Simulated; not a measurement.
# A two-dimensional sheet of ZnO of the honeycomb type: a line through a two-coordinate scan

One line of a two-coordinate grid on a two-dimensional sheet of ZnO of the honeycomb type (2 atoms in the cell): buckling: height of Zn1 above O2 is varied, at lattice constant a of the sheet (both vectors scaled alike) = 3.150 Å.

Computed with an electronic-structure code (DFT PBE+D3(BJ), scalar-relativistic, plane waves, PAW, unless a step's input says otherwise).

31 further runs of the same task are left out: 31 set aside as unsound or not needed.

## 1. The structure to begin with

It takes space group P-6m2 (No. 187, hexagonal). The conventional cell has a = 3.150 Å, b = 3.150 Å, c = 28.000 Å, α = 90.00°, β = 90.00°, γ = 120.00°. Around Zn (site symmetry -6m2) lie 3 O at 1.82 Å. O (site symmetry -6m2) is surrounded by 3 Zn at 1.82 Å.

Coordinates:

```
CELL_PARAMETERS angstrom
3.15000 0.00000 0.00000
-1.57500 2.72798 0.00000
0.00000 0.00000 28.00000
ATOMIC_POSITIONS crystal
Zn 0.33333 0.66667 0.50000
O 0.66667 0.33333 0.50000
```

This is the geometry of the first run shown, built on a cell relaxed beforehand with the same method.

## 2. Plan of the line

Atoms count from 1 in the order of the input.

The lattice constant and the buckling of a sheet are varied, nothing relaxed.

The axes are (1) lattice constant a of the sheet (both vectors scaled alike): 8 values from 3.108 to 3.403 Å; (2) buckling: height of Zn1 above O2: 8 values from 0.000 to 1.000 Å.

Nothing else is relaxed. Points are written as (first, second).

## 3. Grid point (3.150 Å, 0.000 Å)

Along c the cell is not periodic, so the sheet has no images above or below.

Input file input.yaml:

```yaml
crystal:
  lattice:
    - [3.15, 0.0, 0.0]
    - [-1.575, 2.7279800219, 0.0]
    - [0.0, 0.0, 28.0]
  atoms:
    - { symbol: Zn, position: [0.3333333333, 0.6666666667, 0.5] }
    - { symbol: O, position: [0.6666666667, 0.3333333333, 0.5] }
  periodic: [true, true, false]
basis:
  ecutwfc: 420
kpoints:
  mp_grid: { grid: [9, 9, 1] }
hamiltonian:
  xc: pbe
  pseudopotentials: { kind: paw, paw: { folder: soft_1 } }
  dispersion: d3bj
scf:
  occupations: { method: gaussian, width: 0.02 }
output:
  forces: true
  stress: true
  eigenvalues: true
```

Launch:

```console
dft run input.yaml --threads 1 --pin off --max-ram 3072MiB --backend cpu --events-out ev --progress --plain --runs-dir out
```

Output, shortened:

```text
Warning: RAYON_NUM_THREADS=1 ignored (pool sized by the plan → 1); use --threads N
[...]
Pseudopotentials: kind: paw
Pseudopotential: Zn, paw, valence charge 12, recommended cutoff 420 eV (normal), <dir>
Pseudopotential: O, paw, valence charge 6, recommended cutoff 420 eV (normal), <dir>
Functional definition: PBE
[...]
Crystal: 2 atoms, lattice volume = 240.608 Å³
Basis set: ecut = 420 eV, 4665 PW (Γ), exchange–correlation on 48×48×384 points (8 copies of the dense FFT grid, shifted against one another)
Bands: 13, of which v1, the nominal top of the filled ones, is band 9 counted from 1 (8 counted from 0)
Symmetry: 12 space group operations
Space group: P-6m2 (ITA 187), of the structure as read, at distance tolerance 6.2e-5 Å
k-points: 12 of 81 (time reversal used)
[...]
SCF iter   1: F=—  HF=-3888.571490 eV  |F-HF|=—  |Δ(HF+E_count)|=         —  Δρ=5.32e-2  dr2=7.45e0  ethr=3.10e-3  ⟨swp⟩=9.3  Hψ=1342  notcnv=0
[...]
SCF iter   9: F=-3886.435666 eV  HF=-3886.435666 eV  |F-HF|=5.41e-9  |Δ(HF+E_count)|=   1.40e-7  Δρ=1.78e-6  dr2=3.74e-9  ethr=5.56e-10  ⟨swp⟩=10.1  Hψ=1157  notcnv=0
[...]
SCF converged after 9 iterations
Free energy (F): -3886.435666 eV
[...]
E sigma→0 (E₀):  -3886.435666 eV
Fermi energy:    -3.873147 eV
[...]
--- Forces (eV/Å), atoms counted from 1 ---
  atom   1  Zn     0.00000000     0.00000000    -0.00000000
  atom   2  O      0.00000000    -0.00000000    -0.00000000
[...]
--- 2D stress c σ (N/m, compression-positive) ---
        6.878807       0.000000       0.000000
        0.000000       6.878807       0.000000
        0.000000       0.000000       0.000000
  P = ½ c Tr σ = 6.8788 N/m
--- Band table (eV; the first three rows and the last of 12) ---
  k-point 0: bands = ["-23.1719", "-11.6224", "-11.6224", "-9.7949", "-9.7462", "-9.7462", "-8.0942", "-4.6802", "-4.6802", "-3.0663", "-0.6989 (-0.6991°)", "0.0125", "0.3224"]
[...]
  ° read free of the cell's end (the report's vacuum.weakly_bound_levels)
```

It took 5.1 s on 1 thread of Arm Neoverse V1, shared host; peak memory 0.37 GiB.

From the log: gap on the mesh 1.61 eV; ionisation potential 4.68 eV; electron affinity 3.07 eV.

## 4. The run at (3.150 Å, 0.143 Å)

Edit input.yaml of step 3 so:

```diff
@@ -6,4 +6,4 @@
   atoms:
-    - { symbol: Zn, position: [0.3333333333, 0.6666666667, 0.5] }
-    - { symbol: O, position: [0.6666666667, 0.3333333333, 0.5] }
+    - { symbol: Zn, position: [0.3333333333, 0.6666666667, 0.5025535714] }
+    - { symbol: O, position: [0.6666666667, 0.3333333333, 0.4974464286] }
   periodic: [true, true, false]
```

Launch:

```console
dft run input.yaml --threads 1 --pin off --max-ram 3072MiB --backend cpu --events-out ev --progress --plain --runs-dir out
```

Output:

```text
Warning: RAYON_NUM_THREADS=1 ignored (pool sized by the plan → 1); use --threads N
Engine: dft, aarch64-unknown-linux-gnu
[... 4 set-up lines as earlier in the session ...]
  parameter kappa = 0.804
  parameter beta = 0.06672455060314922
  exchange = pbe_x(kappa = kappa, mu = beta*pi^2/3)
  correlation = pbe_c(beta = beta)
Crystal: 2 atoms, lattice volume = 240.608 Å³
Basis set: ecut = 420 eV, 4665 PW (Γ), exchange–correlation on 48×48×384 points (8 copies of the dense FFT grid, shifted against one another)
Bands: 13, of which v1, the nominal top of the filled ones, is band 9 counted from 1 (8 counted from 0)
Symmetry: 6 space group operations
Space group: P3m1 (ITA 156), of the structure as read, at distance tolerance 6.2e-5 Å
k-points: 12 of 81 (time reversal used)
Non-local potential: Zn, projectors of the file, l = 0: 2, l = 1: 2, l = 2: 3, l = 3: 1
Non-local potential: O, projectors of the file, l = 0: 2, l = 1: 2, l = 2: 1
PAW form: soft (Blöchl's): semilocal exchange-correlation on the pseudo side does not see the compensation charge
PAW one-centre angular grid: Zn, 590 points (default); XC on 64 Gauss nodes
PAW one-centre angular grid: O, 110 points (default); XC on 64 Gauss nodes
Initial density: superposition of atomic densities (neutral atoms: chi_scale 0, normalization atom)
Initial wavefunctions: pseudopotential atomic-orbital guess
Functional: x = pbe(κ = 0.804, μ = 0.2195149727645171), c = pbe(β = 0.06672455060314922)
SCF iter   1: F=—  HF=-3888.564864 eV  |F-HF|=—  |Δ(HF+E_count)|=         —  Δρ=5.31e-2  dr2=7.58e0  ethr=3.10e-3  ⟨swp⟩=9.6  Hψ=1355  notcnv=0
preconditioner: auto → none  [insulator: Δε(μ)=2.845 eV  Ē_g=13.520 eV  σ=0.020 eV  W_gap=1.00  n_scr=14 (ndim 8)  ℏωp=10.2 eV  f_vac=0.836  D(μ)=0.00/eV (n_scr^D=0)  ε∞_Penn≈1.6]
SCF iter   2: F=—  HF=-3887.361561 eV  |F-HF|=—  |Δ(HF+E_count)|=    1.20e0  Δρ=4.82e-2  dr2=4.06e0  ethr=3.10e-3  ⟨swp⟩=4.2  Hψ=565  notcnv=0
SCF iter   3: F=—  HF=-3886.453071 eV  |F-HF|=—  |Δ(HF+E_count)|=   9.08e-1  Δρ=7.35e-3  dr2=1.27e-1  ethr=3.10e-3  ⟨swp⟩=3.5  Hψ=461  notcnv=0
SCF iter   4: F=—  HF=-3886.435891 eV  |F-HF|=—  |Δ(HF+E_count)|=   1.72e-2  Δρ=3.66e-3  dr2=6.21e-2  ethr=7.05e-4  ⟨swp⟩=4.1  Hψ=512  notcnv=0
SCF iter   5: F=—  HF=-3886.423308 eV  |F-HF|=—  |Δ(HF+E_count)|=   1.26e-2  Δρ=1.71e-3  dr2=1.17e-2  ethr=3.45e-4  ⟨swp⟩=4.2  Hψ=335  notcnv=0
SCF iter   6: F=—  HF=-3886.420223 eV  |F-HF|=—  |Δ(HF+E_count)|=   3.09e-3  Δρ=2.82e-4  dr2=1.30e-4  ethr=6.49e-5  ⟨swp⟩=5.1  Hψ=379  notcnv=0
SCF iter   7: F=—  HF=-3886.420251 eV  |F-HF|=—  |Δ(HF+E_count)|=   2.83e-5  Δρ=1.84e-4  dr2=4.85e-5  ethr=7.23e-7  ⟨swp⟩=3.3  Hψ=395  notcnv=0
SCF iter   8: F=—  HF=-3886.420239 eV  |F-HF|=—  |Δ(HF+E_count)|=   1.19e-5  Δρ=3.47e-5  dr2=5.61e-6  ethr=2.69e-7  ⟨swp⟩=2.2  Hψ=259  notcnv=0
SCF iter   9: F=—  HF=-3886.420238 eV  |F-HF|=—  |Δ(HF+E_count)|=   1.29e-6  Δρ=1.37e-5  dr2=8.19e-7  ethr=3.12e-8  ⟨swp⟩=2.1  Hψ=212  notcnv=0
SCF iter  10: F=-3886.420238 eV  HF=-3886.420238 eV  |F-HF|=2.53e-9  |Δ(HF+E_count)|=   1.77e-7  Δρ=1.34e-6  dr2=2.96e-9  ethr=5.56e-10  ⟨swp⟩=7.2  Hψ=1204  notcnv=0
SCF 1 converged in 10 iterations: F = -3886.420238 eV  dr2 = 2.96e-9
SCF converged after 10 iterations
Free energy (F): -3886.420238 eV
Harris-Foulkes:  -3886.420238 eV  (|F-HF|=2.53e-9)
Internal energy: -3886.420238 eV  (E = F + TS)
E sigma→0 (E₀):  -3886.420238 eV
Fermi energy:    -3.954980 eV
--- Per-component energies (eV) ---
  E_band       = -191.751659
  E_kinetic    = 316.888473
  E_local      = -24339.625218  (includes V_loc(G=0)·N_el)
  E_nonlocal   = 876.331724
  E_hartree    = 11780.896164
  E_xc         = -149.412186
  E_vxc        = -141.501757  (∫ρ·V_xc dr)
  E_paw        = -2062.107936  (= ΣΔE_a)
  E_vpaw       = -465.635473  (= ΣTr[D̂ρ^β])
  E_aug_tail   = 0.000487  (compensation charges beyond the density's cutoff)
  E_ewald      = 9690.784428
  E_disp       = -0.176175  (pairwise vdW)
  E_smearing   = -0.000000  (= −TS)
  E_closure    = -0.000000  (closes the sum)
  Σ components = -3886.420238   (vs F -3886.420238, Δ=0.00e0)
--- Forces (eV/Å), atoms counted from 1 ---
  atom   1  Zn     0.00000000     0.00000000    -0.22466765
  atom   2  O      0.00000000    -0.00000000     0.22467037
  max |Σ_I F_I| component: 2.72e-6 eV/Å
--- 2D stress c σ (N/m, compression-positive) ---
        6.466295       0.000000       0.000000
        0.000000       6.466295       0.000000
        0.000000       0.000000       0.000000
  P = ½ c Tr σ = 6.4663 N/m
--- Band table (eV; the first three rows and the last of 12) ---
  k-point 0: bands = ["-23.1605", "-11.6098", "-11.6098", "-9.8983", "-9.7894", "-9.7894", "-8.0844", "-4.7375", "-4.7375", "-3.1727", "-0.7990 (-0.8005°)", "-0.1535", "0.3232"]
  k-point 1: bands = ["-23.0900", "-11.6445", "-11.5142", "-9.9813", "-9.8218", "-9.7952", "-7.8193", "-5.3987", "-4.9791", "-2.5945", "-0.5586 (-0.5598°)", "0.0716", "0.5812"]
  k-point 2: bands = ["-22.9072", "-11.6859", "-11.2468", "-10.2122", "-9.8088", "-9.7855", "-7.2395", "-6.5686", "-5.5928", "-1.5930", "0.0943 (0.0940°)", "0.7513", "1.3353"]
  k-point 11: bands = ["-22.4504", "-11.0578", "-10.4869", "-10.2795", "-9.8777", "-9.1015", "-9.0180", "-8.8160", "-5.8863", "1.5803", "3.3851", "3.8972", "4.9044"]
  ° read free of the cell's end (the report's vacuum.weakly_bound_levels)
```

Wall time 5.7 s (1 thread of Arm Neoverse V1, shared host); peak memory 0.37 GiB.

This gives gap on the mesh 1.56 eV; ionisation potential 4.28 eV (top face), 5.19 eV (bottom face); electron affinity 2.72 eV (top face), 3.63 eV (bottom face).

## 5. Grid point (3.150 Å, 0.286 Å)

Edit input.yaml of step 4 so:

```diff
@@ -6,4 +6,4 @@
   atoms:
-    - { symbol: Zn, position: [0.3333333333, 0.6666666667, 0.5025535714] }
-    - { symbol: O, position: [0.6666666667, 0.3333333333, 0.4974464286] }
+    - { symbol: Zn, position: [0.3333333333, 0.6666666667, 0.5051071429] }
+    - { symbol: O, position: [0.6666666667, 0.3333333333, 0.4948928571] }
   periodic: [true, true, false]
```

Launch:

```console
dft run input.yaml --threads 1 --pin off --max-ram 3072MiB --backend cpu --events-out ev --progress --plain --runs-dir out
```

Output, shortened:

```text
[...]
SCF converged after 10 iterations
Free energy (F): -3886.366701 eV
[...]
E sigma→0 (E₀):  -3886.366701 eV
Fermi energy:    -4.172246 eV
[...]
--- Forces (eV/Å), atoms counted from 1 ---
  atom   1  Zn    -0.00000000     0.00000000    -0.54661665
  atom   2  O      0.00000000     0.00000000     0.54668826
[...]
--- 2D stress c σ (N/m, compression-positive) ---
        5.320014       0.000000       0.000000
        0.000000       5.320014       0.000000
        0.000000       0.000000       0.000000
  P = ½ c Tr σ = 5.3200 N/m
--- Band table (eV; the first three rows and the last of 12) ---
  k-point 0: bands = ["-23.1214", "-11.5715", "-11.5715", "-10.1546", "-9.9094", "-9.9094", "-8.0968", "-4.8948", "-4.8948", "-3.4499", "-1.0686 (-1.0760°)", "-0.4600", "0.2813"]
[...]
  ° read free of the cell's end (the report's vacuum.weakly_bound_levels)
  °? not known for the slab's own: over its row's bound_up_to_ev there, or no deeper under its free states than its continued_xc_part_ev in size
```

Run time: 5.7 s. Hardware: 1 thread of Arm Neoverse V1, shared host; peak memory 0.38 GiB.

This gives gap on the mesh 1.44 eV; ionisation potential 4.00 eV (top face), 5.79 eV (bottom face); electron affinity 2.56 eV (top face), 4.34 eV (bottom face).

## 6. Point (3.150 Å, 0.429 Å)

Edit input.yaml of step 5 so:

```diff
@@ -6,4 +6,4 @@
   atoms:
-    - { symbol: Zn, position: [0.3333333333, 0.6666666667, 0.5051071429] }
-    - { symbol: O, position: [0.6666666667, 0.3333333333, 0.4948928571] }
+    - { symbol: Zn, position: [0.3333333333, 0.6666666667, 0.5076607143] }
+    - { symbol: O, position: [0.6666666667, 0.3333333333, 0.4923392857] }
   periodic: [true, true, false]
```

Launch:

```console
dft run input.yaml --threads 1 --pin off --max-ram 3072MiB --backend cpu --events-out ev --progress --plain --runs-dir out
```

Output:

```text
[... 37 lines left out ...]
SCF 1 converged in 11 iterations: F = -3886.256582 eV  dr2 = 1.10e-8
SCF converged after 11 iterations
Free energy (F): -3886.256582 eV
Harris-Foulkes:  -3886.256582 eV  (|F-HF|=6.01e-9)
Internal energy: -3886.256582 eV  (E = F + TS)
E sigma→0 (E₀):  -3886.256582 eV
Fermi energy:    -4.467101 eV
--- Per-component energies (eV) ---
  E_band       = -194.396377
  E_kinetic    = 314.954444
  E_local      = -24213.187368  (includes V_loc(G=0)·N_el)
  E_nonlocal   = 875.747884
  E_hartree    = 11716.924256
  E_xc         = -148.941176
  E_vxc        = -140.863746  (∫ρ·V_xc dr)
  E_paw        = -2061.531412  (= ΣΔE_a)
  E_vpaw       = -464.892562  (= ΣTr[D̂ρ^β])
  E_aug_tail   = 0.000501  (compensation charges beyond the density's cutoff)
  E_ewald      = 9629.951776
  E_disp       = -0.175488  (pairwise vdW)
  E_smearing   = -0.000000  (= −TS)
  E_closure    = 0.000000  (closes the sum)
  Σ components = -3886.256582   (vs F -3886.256582, Δ=0.00e0)
--- Forces (eV/Å), atoms counted from 1 ---
  atom   1  Zn    -0.00000000     0.00000000    -1.02038920
  atom   2  O      0.00000000     0.00000000     1.02044271
  max |Σ_I F_I| component: 5.35e-5 eV/Å
--- 2D stress c σ (N/m, compression-positive) ---
        3.675648       0.000000       0.000000
        0.000000       3.675648       0.000000
        0.000000       0.000000       0.000000
  P = ½ c Tr σ = 3.6756 N/m
--- Band table (eV; the first three rows and the last of 12) ---
  k-point 0: bands = ["-23.0432", "-11.5105", "-11.5105", "-10.4696", "-10.0849", "-10.0849", "-8.1934", "-5.1134", "-5.1134", "-3.8210", "-1.4194 (-1.4335°)", "-0.7995", "0.0960"]
  k-point 1: bands = ["-22.9775", "-11.5455", "-11.4362", "-10.4667", "-10.1196", "-10.0868", "-8.0050", "-5.7015", "-5.3043", "-3.4344", "-1.1184 (-1.1407°)", "-0.5157", "0.3567"]
  k-point 2: bands = ["-22.8075", "-11.5845", "-11.2364", "-10.4910", "-10.1382", "-10.0835", "-7.6259", "-6.7265", "-5.7928", "-2.7456", "-0.3063 (-0.3469°)", "0.2958", "1.0835"]
  k-point 11: bands = ["-22.3851", "-10.8592", "-10.7973", "-10.5811", "-10.0830", "-9.4128", "-9.1772", "-8.6181", "-6.2661", "0.1085", "2.5218", "3.5707", "4.5455"]
  ° read free of the cell's end (the report's vacuum.weakly_bound_levels)
```

Run time: 6.4 s. Hardware: 1 thread of Arm Neoverse V1, shared host; peak memory 0.38 GiB.

From the log: gap on the mesh 1.29 eV; ionisation potential 3.81 eV (top face), 6.42 eV (bottom face); electron affinity 2.52 eV (top face), 5.12 eV (bottom face).

(Continued in part 2 of 2.)
